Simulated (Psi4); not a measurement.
**UBP86/def2-TZVP (density fitting, core potential, sweep point 6) run of SnH2ClO2 (SMILES [OH][Sn]([OH])[Cl])**

What is the vertical ionisation energy of SnH2ClO2 at UBP86/def2-TZVP (density fitting, core potential, sweep point 6)? 

The results are computed with Psi4 1.11.

4 further runs of the same task are left out: 4 set aside as unsound or not needed. Runs told in other sessions of the task aren't counted.

### 1 Starting point

SnH2ClO2: 6 atoms, total charge 0, spin state doublet. As SMILES, `[OH][Sn]([OH])[Cl]`. The coordinates come from a PBE0-D4/def2-TZVP relaxation. This is one conformer, not always the lowest.

Bond lengths: O1–Sn2 1.969 Å, Sn2–O3 1.960 Å, Sn2–Cl4 2.349 Å, O1–H5 0.962 Å, O3–H6 0.964 Å. Angles: O1–Sn2–O3 101.9°, O1–Sn2–Cl4 109.1°, O3–Sn2–Cl4 108.0°, Sn2–O1–H5 114.3°, Sn2–O3–H6 110.7°.

### 2 The energy at UBP86/def2-TZVP (density fitting, core potential, sweep point 6)

The input, calc.dat:

```
memory 1600 mb

molecule mol {
  0 2
  O     -0.447400     1.400500    -0.158300
  Sn     0.371800    -0.318200    -0.659700
  O      1.256500    -0.847900     1.007700
  Cl    -1.328200    -1.877100    -1.106600
  H     -1.182700     1.666400    -0.718500
  H      1.372100    -0.087800     1.589200
  symmetry c1
}

set basis def2-TZVP
set reference uks
set puream true
set scf_type df
set dft_radial_points 99
set dft_spherical_points 590
set maxiter 100

energy_value, wavefunction = energy('bp86', return_wfn=True)
```

Started as:

```bash
$ psi4 calc.dat calc.out -n 1
```

calc.out:

```text
[...]
    !!!  WARNING: ECP capability is in beta. Please check occupations closely.  !!!
[...]
  Running in c1 symmetry.
[...]
  Nuclear repulsion =  256.603148415413614
[...]
  Multiplicity = 2
[...]
  Nalpha       = 29
  Nbeta        = 28
[...]
    Number of basis functions: 161
[...]
 WARNING: Atomic UHF is not converging! Try casting from a smaller basis or call Rob at CCMST.
   -------------------------
[...]
   @DF-UKS iter   1:  -825.63072631564364   -7.12673e-01   8.92480e-03 ADIIS/DIIS
[...]
   @DF-UKS iter  12:  -826.46829445933895    6.13204e-09   2.81068e-07 DIIS
[...]
   @S^2 Observed:                7.518588366E-01
[...]
    Orbital Energies [Eh]
    ---------------------
    Alpha Occupied:
       1A   -100.710345     2A    -18.787704     3A    -18.785955
       4A     -9.175525     5A     -6.996650     6A     -6.989496
       7A     -6.989221     8A     -4.931788     9A     -3.313832
      10A     -3.311172    11A     -3.309927    12A     -0.997981
      13A     -0.989278    14A     -0.977576    15A     -0.974489
      16A     -0.973759    17A     -0.908303    18A     -0.885781
      19A     -0.739337    20A     -0.499547    21A     -0.446152
      22A     -0.392936    23A     -0.333924    24A     -0.324192
      25A     -0.313270    26A     -0.292236    27A     -0.286201
      28A     -0.281197    29A     -0.223959
    Alpha Virtual:
[...]
  @DF-UKS Final Energy:  -826.46829445933895
   => Energetics <=
    Nuclear Repulsion Energy =            256.6031484154136137
    One-Electron Energy =               -1732.5578917335565166
    Two-Electron Energy =                 713.9584844716487169
    DFT Exchange-Correlation Energy =     -64.4720356128448628
    Empirical Dispersion Energy =           0.0000000000000000
    VV10 Nonlocal Energy =                  0.0000000000000000
    Total Energy =                       -826.4682944593389493
  UHF NO Occupations:
  HONO-2 :   27  A 1.9998691
  HONO-1 :   28  A 1.9994498
[...]
 Multipole Moments:
 ------------------------------------------------------------------------------------
     Multipole            Electronic (a.u.)      Nuclear  (a.u.)        Total (a.u.)
 ------------------------------------------------------------------------------------
 L = 1.  Multiply by 2.5417464519 to convert [e a0] to [Debye]
 Dipole X            :         21.2865086          -21.0470458            0.2394628
 Dipole Y            :          9.7408944           -8.9500208            0.7908737
 Dipole Z            :        -10.8464297           10.4396359           -0.4067938
 Magnitude           :                                                    0.9210346
[...]
```

Run time: 37 s. Hardware: 1 thread of Intel Xeon Platinum 8259CL at 2.50GHz (Skylake/Cascade Lake), shared host; peak memory 0.88 GiB.

### 3 The singlet cation at the same level

The input, calc.dat:

```
memory 1600 mb

molecule {
  1 1
  O     -0.447400     1.400500    -0.158300
  Sn     0.371800    -0.318200    -0.659700
  O      1.256500    -0.847900     1.007700
  Cl    -1.328200    -1.877100    -1.106600
  H     -1.182700     1.666400    -0.718500
  H      1.372100    -0.087800     1.589200
  units angstrom
  symmetry c1
}

set globals {
  basis def2-TZVP
  puream true
  scf_type df
  dft_radial_points 99
  dft_spherical_points 590
}

result, w = energy('bp86', return_wfn=True)
```

Started as:

```bash
$ psi4 -n 1 calc.dat calc.out
```

calc.out:

```text
[...]
    !!!  WARNING: ECP capability is in beta. Please check occupations closely.  !!!
[...]
  Running in c1 symmetry.
[...]
  Nuclear repulsion =  256.603148415413614
[...]
  Multiplicity = 1
[...]
  Nalpha       = 28
  Nbeta        = 28
[...]
    Number of basis functions: 161
[...]
 WARNING: Atomic UHF is not converging! Try casting from a smaller basis or call Rob at CCMST.
   -------------------------
[...]
   @DF-RKS iter   1:  -825.27773014129184   -3.59677e-01   8.70544e-03 DIIS/ADIIS
[...]
   @DF-RKS iter  12:  -826.13439747496295   -6.77448e-08   2.80839e-07 DIIS
[...]
    Orbital Energies [Eh]
    ---------------------
    Doubly Occupied:
       1A   -100.947617     2A    -19.024303     3A    -19.023710
       4A     -9.409987     5A     -7.233605     6A     -7.223034
       7A     -7.222334     8A     -5.192089     9A     -3.576047
      10A     -3.570115    11A     -3.568816    12A     -1.250276
      13A     -1.243824    14A     -1.236481    15A     -1.231853
      16A     -1.231052    17A     -1.134429    18A     -1.113148
      19A     -0.959803    20A     -0.725297    21A     -0.666167
      22A     -0.613776    23A     -0.553094    24A     -0.542790
      25A     -0.530384    26A     -0.506543    27A     -0.500592
      28A     -0.498354
[...]
  @DF-RKS Final Energy:  -826.13439747496295
   => Energetics <=
    Nuclear Repulsion Energy =            256.6031484154136137
    One-Electron Energy =               -1719.0089550441523443
    Two-Electron Energy =                 700.3986825640354255
    DFT Exchange-Correlation Energy =     -64.1272734102597042
    Empirical Dispersion Energy =           0.0000000000000000
    VV10 Nonlocal Energy =                  0.0000000000000000
    Total Energy =                       -826.1343974749629524
[...]
 Multipole Moments:
 ------------------------------------------------------------------------------------
     Multipole            Electronic (a.u.)      Nuclear  (a.u.)        Total (a.u.)
 ------------------------------------------------------------------------------------
 L = 1.  Multiply by 2.5417464519 to convert [e a0] to [Debye]
 Dipole X            :         21.2811038          -21.0470458            0.2340580
 Dipole Y            :          9.7475947           -8.9500208            0.7975739
 Dipole Z            :        -10.9247147           10.4396359           -0.4850788
 Magnitude           :                                                    0.9623974
[...]
```

Run time: 26 s. Hardware: 1 thread of Intel Xeon Platinum 8259CL at 2.50GHz (Skylake/Cascade Lake), shared host; peak memory 0.87 GiB.

### 4 What came out

At UBP86/def2-TZVP (density fitting, core potential, sweep point 6):

| quantity | value |
| --- | --- |
| doublet SnH2ClO2: total energy | -826.46829 Eh |
| doublet SnH2ClO2: dipole moment | 2.34 D |
| doublet SnH2ClO2: HOMO energy (highest over α and β) | -6.09 eV |
| doublet SnH2ClO2: LUMO energy (lowest over α and β) | -5.28 eV |
| doublet SnH2ClO2: ⟨S²⟩ | 0.752 |
| singlet cation: total energy | -826.13440 Eh |
| singlet cation: HOMO energy | -13.56 eV |
| singlet cation: LUMO energy | -12.07 eV |
| singlet cation: HOMO–LUMO gap | 1.50 eV |
| vertical ionisation energy (to the singlet cation) | 9.086 eV |

In words: The vertical ionisation energy comes to 9.09 eV (210 kcal/mol). Only the singlet of the ionised species was computed; a triplet could lie lower.
